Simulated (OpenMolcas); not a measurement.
# A workflow on GaH2OF (SMILES [OH][GaH][F])

Aim: a single-point energy (HF/ANO-R0), then the energy (CASSCF(2,2)/ANO-R1), then an energy scan (CASPT2(2,2)/ANO-R1), then an energy scan (SC-NEVPT2(2,2)/ANO-R1), then the energy along one coordinate (MC-PDFT[tPBE](2,2)/ANO-R1) of GaH2OF. 

Program for the calculation: OpenMolcas 26.06.

## Step 1: The structure to begin with

The species is GaH2OF (5 atoms), meant as a singlet with charge 0. As SMILES, `[OH][GaH][F]`. The coordinates come from a PBE0-D4/def2-TZVP relaxation. This is one conformer, not always the lowest.

Bond lengths: O1–Ga2 1.771 Å, Ga2–F3 1.746 Å, O1–H4 0.959 Å, Ga2–H5 1.545 Å. Angles: O1–Ga2–F3 111.1°, O1–Ga2–H5 128.8°, F3–Ga2–H5 120.0°, Ga2–O1–H4 114.5°.

## Step 2: The energy at HF/ANO-R0 (sfX2C) (run 1)

Input file struct.xyz:

```xyz
5

O     -1.130400    -0.588700    -0.283800
Ga     0.383700     0.280500     0.015600
F      0.438300     1.777800    -0.881200
H     -1.210600    -1.420700     0.187200
H      1.569000    -0.122600     0.920900
```

Input file step1.inp:

```
* FGaH2O Hartree-Fock

&gateway
 coord=struct.xyz
 basis=ANO-R0
 group=NoSym

&seward

&scf
 prorbitals=0

&localisation
 occupied
 freeze
 pipek-mezey

&localisation
 fileorb=$Project.LocOrb
 virtual
 pipek-mezey
```

Launch:

```bash
$ export MOLCAS_MEM=1860
$ pymolcas step1.inp > step1.log
```

The program printed (excerpt; [...] marks lines left out):

```text
--- Start Module: gateway ---
[...]
--- Stop Module: gateway /rc=_RC_ALL_IS_WELL_ ---
[...]
      Basis functions           30
[...]
       Convergence after  14 Iterations
[...]
::    Total SCF energy                              -2117.4375233387
[...]
      Total spin, S                                     0.0000000000
[...]
      Total electronic charge=   50.000000
      Total            charge=   -0.000000
[...]
      Dipole Moment (debye):
      Origin of the operator (angstrom)=    0.1610    0.3978   -0.1802
                   X= -1.4517E+00               Y= -1.3509E+00               Z=  3.3445E-02           Total=  1.9833E+00
      Quadrupole Moment (debye*angstrom):
[...]
--- Start Module: localisation ---
[...]
--- Stop Module: localisation /rc=_RC_ALL_IS_WELL_ ---
--- Start Module: localisation ---
[...]
--- Stop Module: localisation /rc=_RC_ALL_IS_WELL_ ---
[...]
```

It took 2.2 s on 1 thread of Intel Xeon 6975P-C (Granite Rapids), shared host; peak memory 0.41 GiB.

## Step 3: A single-point energy at CASSCF(2,2)/ANO-R1 (sfX2C, RICD fitting) (run 2)

struct.xyz is that of step 2.

Input file step2.inp:

```
>>> EXPORT MOLCAS_PRINT=2
&GATEWAY
Coord=struct.xyz
Basis=ANO-R0
Group=NoSym
&SEWARD
&RASSCF
FileOrb=$CurrDir/step1.LocOrb
Alter=2
1 12 25
1 26 27
Spin=1
Nactel=2 0 0
Inactive=24
Ras2=2
OrbListing=Nothing
>>> COPY $Project.RunFile RUNFIL1
>>> COPY $Project.RasOrb INPORB
&GATEWAY
Coord=struct.xyz
Basis=ANO-R1
Group=NoSym
RICD
&SEWARD
>>> COPY $Project.RunFile RUNFIL2
&EXPBAS
&RASSCF
FileOrb=$Project.ExpOrb
Spin=1
Nactel=2 0 0
Inactive=24
Ras2=2
OrbListing=Nothing
```

Launch:

```bash
$ export MOLCAS_MEM=1860
$ pymolcas step2.inp > step2.log
```

The program printed (excerpt; [...] marks lines left out):

```text
--- Start Module: gateway ---
[...]
      Basis functions           30
[...]
      Number of active orbitals                  2
[...]
      Spin quantum number                      0.0
[...]
      Active orbitals                            2
[...]
      Number of CSFs                             3
[...]
      Number of root(s) required                 1
[...]
      Convergence after 17 iterations
[...]
      printout of CI-coefficients larger than  0.05 for root  1
      energy=   -2117.458013
      conf/sym  11     Coeff  Weight
             1  20   0.98880 0.97772
             3  02  -0.14927 0.02228
      Natural orbitals and occupation numbers for root  1
      sym 1:   1.955435   0.044565
      ************************************************************************************************************************
      *                                                    Final results                                                     *
[...]
::    RASSCF root number  1 Total energy:  -2117.45801295
[...]
      Basis functions           77
[...]
      Convergence after 19 iterations
[...]
::    RASSCF root number  1 Total energy:  -2117.98919866
[...]
      Total electronic charge=   50.000000
      Total            charge=   -0.000000
[...]
```

Run time: 8.7 s. Hardware: 1 thread of Intel Xeon 6975P-C (Granite Rapids), shared host; peak memory 0.41 GiB.

## Step 4: An energy scan at CASPT2(2,2)/ANO-R1 (sfX2C, RICD fitting, ipea shift 0.25 Eh, pt2 variant SS) (run 3)

Input file step3.input:

```
>>> EXPORT MOLCAS_PRINT=2
>>> COPY $CurrDir/step2.RasOrb $Project.RasOrb
>>> ForEach K in (1, 2, 3, 4, 5, 6, 7, 8, 9)

&gateway
  coord
  $CurrDir/point$K.xyz
  basis
  ANO-R1
  group
  NoSym
  ricd

&seward

&rasscf
  fileorb
  $Project.RasOrb
  spin
  1
  nactel
  2 0 0
  inactive
  24
  ras2
  2
  orblisting
  Nothing

&caspt2
  imaginary
  0.2
  frozen
  11
>>> EndDo
```

Launch:

```bash
$ export MOLCAS_MEM=1860
$ pymolcas step3.input > step3.log
```

The program printed:

```text
--- Start Module: gateway ---

                                              &GATEWAY

                       available to each process: 1.9 GB of memory, 1 thread

++    Symmetry information:
      ---------------------

                    Character Table for C1

                             E
                    a        1  x, y, xy, Rz, z, xz, Ry, yz, Rx, I
--

++    Basis set information:
      ----------------------

      Basis set label: O.ANO-R...3S2P1D.

      Electronic valence basis set:
      ------------------
      Associated Effective Charge   8.000000 au
      Associated Actual Charge      8.000000 au
      Nuclear Model: Finite nucleus - Gaussian distribution
        Gaussian exponent, Xi/bohr**(-2):  5.86314E+08

      Shell  nPrim  nBasis  Cartesian Spherical Contaminant
         s      13       3        X
         p       8       2        X
         d       4       1                 X

      Basis set label: GA.ANO-R...5S4P3D1F.

      Electronic valence basis set:
      ------------------
      Associated Effective Charge  31.000000 au
      Associated Actual Charge     31.000000 au
      Nuclear Model: Finite nucleus - Gaussian distribution
        Gaussian exponent, Xi/bohr**(-2):  2.62670E+08

      Shell  nPrim  nBasis  Cartesian Spherical Contaminant
         s      20       5        X
         p      15       4        X
         d       9       3                 X
         f       6       1                 X

      Basis set label: F.ANO-R...3S2P1D.

      Electronic valence basis set:
      ------------------
      Associated Effective Charge   9.000000 au
      Associated Actual Charge      9.000000 au
      Nuclear Model: Finite nucleus - Gaussian distribution
        Gaussian exponent, Xi/bohr**(-2):  5.35469E+08

      Shell  nPrim  nBasis  Cartesian Spherical Contaminant
         s      13       3        X
         p       8       2        X
         d       4       1                 X

      Basis set label: H.ANO-R...2S1P.

      Electronic valence basis set:
      ------------------
      Associated Effective Charge   1.000000 au
      Associated Actual Charge      1.000000 au
      Nuclear Model: Finite nucleus - Gaussian distribution
        Gaussian exponent, Xi/bohr**(-2):  2.12482E+09

      Shell  nPrim  nBasis  Cartesian Spherical Contaminant
         s       7       2        X
         p       4       1        X
--

++    Molecular structure info:
      -------------------------

                    ************************************************
                    **** Cartesian Coordinates / bohr, angstrom ****
                    ************************************************

     Center  Label                x              y              z                     x              y              z
        1      O1              -2.125855      -0.830246      -0.705348             -1.124954      -0.439347      -0.373254
        2      GA2              0.735379       0.812304      -0.139564              0.389146       0.429853      -0.073854
        3      F3               0.828267       3.359555      -1.665227              0.438300       1.777800      -0.881200
        4      H4              -2.277411      -2.402498       0.184713             -1.205154      -1.271347       0.097746
        5      H5               2.975272       0.050556       1.571205              1.574446       0.026753       0.831446

                    ***************************************
                    *    InterNuclear Distances / bohr    *
                    ***************************************

               1 O1            2 GA2           3 F3            4 H4            5 H5
    1 O1       0.000000
    2 GA2      3.347349        0.000000
    3 F3       5.215614        2.970650        0.000000
    4 H4       1.813051        4.417806        6.802115        0.000000
    5 H5       5.655086        2.919608        5.102313        5.960747        0.000000

                    *******************************************
                    *    InterNuclear Distances / angstrom    *
                    *******************************************

               1 O1            2 GA2           3 F3            4 H4            5 H5
    1 O1       0.000000
    2 GA2      1.771341        0.000000
    3 F3       2.759984        1.572000        0.000000
    4 H4       0.959425        2.337802        3.599524        0.000000
    5 H5       2.992543        1.544990        2.700028        3.154292        0.000000

                    **************************************
                    *    Valence Bond Angles / degree    *
                    **************************************
                          Atom centers                 Phi
                      3 F3       2 GA2      5 H5       120.04
--

            Nuclear Potential Energy            208.52884480 au

--- Stop Module: gateway /rc=_RC_ALL_IS_WELL_ ---
--- Module gateway spent 2 seconds ---

--- Start Module: seward ---

                                              &SEWARD

                       available to each process: 1.9 GB of memory, 1 thread

[... 127 lines left out ...]
      Convergence after 16 iterations
[... 12 lines left out ...]
      conf/sym  11     Coeff  Weight
[... 14 lines left out ...]
      RASSCF energy for state  1                  -2117.97120538
[... 42 lines left out ...]
      Dipole Moment (debye):
[... 115 lines left out ...]
      Imaginary shift                            0.20
[... 49 lines left out ...]
      Total energy:           -2118.7977562732
[... 272 lines left out ...]
                                         RASSCF iterations: Energy and convergence statistics
[... 22 lines left out ...]
      energy=   -2117.989202
[... 11 lines left out ...]
++    Final optimization conditions:
[... 17 lines left out ...]
      Von Neumann Entropy (Root   1) =  0.07239
[... 104 lines left out ...]
 ###    WARNING: User changed nr of frozen orbitals.                         ###
[... 87 lines left out ...]
      Reference energy:       -2117.9892017401
[... 209 lines left out ...]
      Nuclear repulsion energy =  189.88098185
[... 90 lines left out ...]
      printout of CI-coefficients larger than  0.05 for root  1
[... 9 lines left out ...]
      *                                                    Final results                                                     *
[... 19 lines left out ...]
::    RASSCF root number  1 Total energy:  -2117.97504294
[... 92 lines left out ...]
      Spin density orbitals for root   1 are written to the SPDORB.1 file
[... 97 lines left out ...]
  FINAL CASPT2 RESULT:
[... 31 lines left out ...]
::    CASPT2 Root  1     Total energy:  -2118.79108425
[... 267 lines left out ...]
      Note: transformation to natural orbitals
[... 8 lines left out ...]
      Natural orbitals and occupation numbers for root  1
[... 20 lines left out ...]
      Final state energy(ies):
[... 94 lines left out ...]
      Natural orbitals for root   1 are written to the RASORB.1 file
[... 72 lines left out ...]
 Compute H0 matrices for state    1
[... 35 lines left out ...]
      Reference weight:           0.86393
[... 284 lines left out ...]
      Convergence after 19 iterations
[... 12 lines left out ...]
      conf/sym  11     Coeff  Weight
[... 14 lines left out ...]
      RASSCF energy for state  1                  -2117.88510144
[... 42 lines left out ...]
      Dipole Moment (debye):
[... 115 lines left out ...]
      Imaginary shift                            0.20
[... 50 lines left out ...]
      Total energy:           -2118.6886186373
[... 273 lines left out ...]
                                         RASSCF iterations: Energy and convergence statistics
[... 22 lines left out ...]
      energy=   -2117.845495
[... 11 lines left out ...]
++    Final optimization conditions:
[... 17 lines left out ...]
      Von Neumann Entropy (Root   1) =  0.64929
[... 103 lines left out ...]
 ###    WARNING: User changed nr of frozen orbitals.                         ###
[... 87 lines left out ...]
      Reference energy:       -2117.8454947537
[... 208 lines left out ...]
      Nuclear repulsion energy =  150.51444654
[... 90 lines left out ...]
      printout of CI-coefficients larger than  0.05 for root  1
[... 9 lines left out ...]
      *                                                    Final results                                                     *
[... 19 lines left out ...]
::    RASSCF root number  1 Total energy:  -2117.82814918
[... 92 lines left out ...]
      Spin density orbitals for root   1 are written to the SPDORB.1 file
[... 96 lines left out ...]
  FINAL CASPT2 RESULT:
[... 30 lines left out ...]
::    CASPT2 Root  1     Total energy:  -2118.61411280
[... 267 lines left out ...]
      Note: transformation to natural orbitals
[... 8 lines left out ...]
      Natural orbitals and occupation numbers for root  1
[... 20 lines left out ...]
      Final state energy(ies):
[... 94 lines left out ...]
      Natural orbitals for root   1 are written to the RASORB.1 file
[... 72 lines left out ...]
 Compute H0 matrices for state    1
[... 32 lines left out ...]
      Reference weight:           0.86928
[... 282 lines left out ...]
      Convergence after  9 iterations
[... 12 lines left out ...]
      conf/sym  11     Coeff  Weight
[... 14 lines left out ...]
      RASSCF energy for state  1                  -2117.82202494
[... 42 lines left out ...]
      Dipole Moment (debye):
[... 42 lines left out ...]
      NBO located      1.001 non-bonded electrons on atom GA2
      NBO located      0.999 non-bonded electrons on atom GA2
      NBO located      0.999 non-bonded electrons on atom GA2
      NBO located      1.000 non-bonded electrons on atom GA2
      NBO located      1.000 non-bonded electrons on atom GA2
      NBO located      1.000 non-bonded electrons on atom GA2
      NBO located      1.000 non-bonded electrons on atom GA2
      NBO located      1.000 non-bonded electrons on atom GA2
      NBO located      1.000 non-bonded electrons on atom GA2
      NBO located      1.000 non-bonded electrons on atom GA2
      NBO located      1.000 non-bonded electrons on atom F3
      NBO located      1.013 non-bonded electrons on atom F3
      NBO located      1.001 non-bonded electrons on atom F3
      The remaining    7.966 electrons are to be considered as diffuse
--

--

      Average orbitals are written to the RASORB file
      Natural orbitals for root   1 are written to the RASORB.1 file
      Spin density orbitals for root   1 are written to the SPDORB.1 file

--- Stop Module: rasscf /rc=_RC_ALL_IS_WELL_ ---
--- Module rasscf spent 1 second ---

--- Start Module: caspt2 ---

                                              &CASPT2

                       available to each process: 1.9 GB of memory, 1 thread

 ###############################################################################
 ###    WARNING: User changed nr of frozen orbitals.                         ###
 ###############################################################################

++    Wave function specifications:
      -----------------------------

      Number of closed shell electrons          26
      Number of electrons in active shells       2
      Max number of holes in RAS1 space          0
      Max number of electrons in RAS3 space      0
      Number of inactive orbitals               13
      Number of active orbitals                  2
      Number of secondary orbitals              51
      Spin quantum number                      0.0
      State symmetry                             1
      Number of CSFs                             3
      Number of CASSCF root(s) available         1
      CASPT2 state passed to geometry opt.       1
      A file JOBMIX will be created
      This is a CASSCF or RASSCF reference function
--

++    Orbital specifications:
      -----------------------

      Symmetry species                           1
                                                 a
      Frozen orbitals                           11
      Inactive orbitals                         13
      Active orbitals                            2
      Secondary orbitals                        51
      Deleted orbitals                           0
      Number of basis functions                 77
--

++    CASPT2 specifications:
      ----------------------

      Type of calculation                        SS-CASPT2
      Fock operator                              state-specific
      IPEA shift                                 0.25
      Real shift                                 0.00
      Imaginary shift                            0.20
      The input orbitals will be transformed to quasi-canonical
--

--------------------------------------------------------------------------------
 Estimated memory requirements:
  POLY3 :                   250070
  RHS:                      508756
  SIGMA :                   491332
  PRPCTL:                        0
 Available workspace:    232487196

++ CASPT2 computation for group   1

********************************************************************************
 Multi-State initialization phase begins for group   1
--------------------------------------------------------------------------------
********************************************************************************
 Compute H0 matrices for state    1
--------------------------------------------------------------------------------
--------------------------------------------------------------------------------
 H0 matrices have been computed.

********************************************************************************
  CASPT2 EQUATION SOLUTION
--------------------------------------------------------------------------------

  Total nr of CASPT2 parameters:
   Before reduction:      316400
   After  reduction:      309177

 Variance of |WF0>:       6.0195695272

 The contributions to the second order correlation energy in atomic units.
-----------------------------------------------------------------------------------------------------------------------------
  IT.      VJTU        VJTI        ATVX        AIVX        VJAI        BVAT        BJAT        BJAI        TOTAL       RNORM
-----------------------------------------------------------------------------------------------------------------------------
   1     0.000000   -0.000006    0.000000   -0.010929   -0.019402   -0.000010   -0.059059   -0.690738   -0.780145    0.000885
   2     0.000000   -0.000006    0.000000   -0.010952   -0.019407   -0.000010   -0.059100   -0.690743   -0.780217    0.000070
   3     0.000000   -0.000006    0.000000   -0.010953   -0.019407   -0.000010   -0.059101   -0.690743   -0.780219    0.000009
-----------------------------------------------------------------------------------------------------------------------------

  FINAL CASPT2 RESULT:

      Reference energy:       -2117.8220249408
      E2 (Non-variational):      -0.7802181368
      Shift correction:          -0.0017688090
      E2 (Variational):          -0.7819869457
      Total energy:           -2118.6040118865
      Residual norm:              0.0000005534
      Reference weight:           0.86957

      Contributions to the CASPT2 correlation energy
      Active & Virtual Only:         -0.0000096863
      One Inactive Excited:          -0.0700529116
      Two Inactive Excited:          -0.7101555389

++ Denominators, etc.
--------------------------------------------------------------------------------------------------------------
 Report on small energy denominators, large coefficients, and large energy contributions.
CASE  SYMM ACTIVE-MIX  NON-ACTIVE INDICES          DENOMINATOR     RHS VALUE       COEFFICIENT     CONTRIBUTION
VJTU     1  Mu1.0001  In1.023                       0.24252801      0.00000000      0.00000000      0.00000000
VJTU     1  Mu1.0001  In1.024                       0.23117476      0.00000140      0.00004455      0.00000000
ATVX     1  Mu1.0001  Se1.027                       0.27237753      0.00000000     -0.00000015     -0.00000000
[... 18 lines of this table left out ...]
BJAIM    1  Se1.040 In1.021 Se1.042 In1.023         3.06629146      0.07780170     -0.02528169     -0.00196696
--

   (Skipping property calculation,
    use PROP keyword to activate)
--

  Total CASPT2 energies:
::    CASPT2 Root  1     Total energy:  -2118.60401189

  A NEW JOBIPH FILE NAMED 'JOBMIX' IS PREPARED.
********************************************************************************
--- Stop Module: caspt2 /rc=_RC_ALL_IS_WELL_ ---

>>> END FOREACH

.##################.
.# Happy landing! #.
.##################.

    Timing: Wall=57.94 User=51.98 System=5.85
```

Run time: 59 s. Hardware: 1 thread of Intel Xeon 6975P-C (Granite Rapids), shared host; peak memory 0.16 GiB.

The scan, from its lowest point:

```tsv
F3–Ga2 (Å)	energy (kJ/mol)
1.572	32.6
1.746	0.0
1.921	50.1
2.183	169.0
2.532	319.1
2.969	448.0
3.492	514.7
4.191	536.1
5.239	541.2
```

(Part 1 of 3 ends here.)
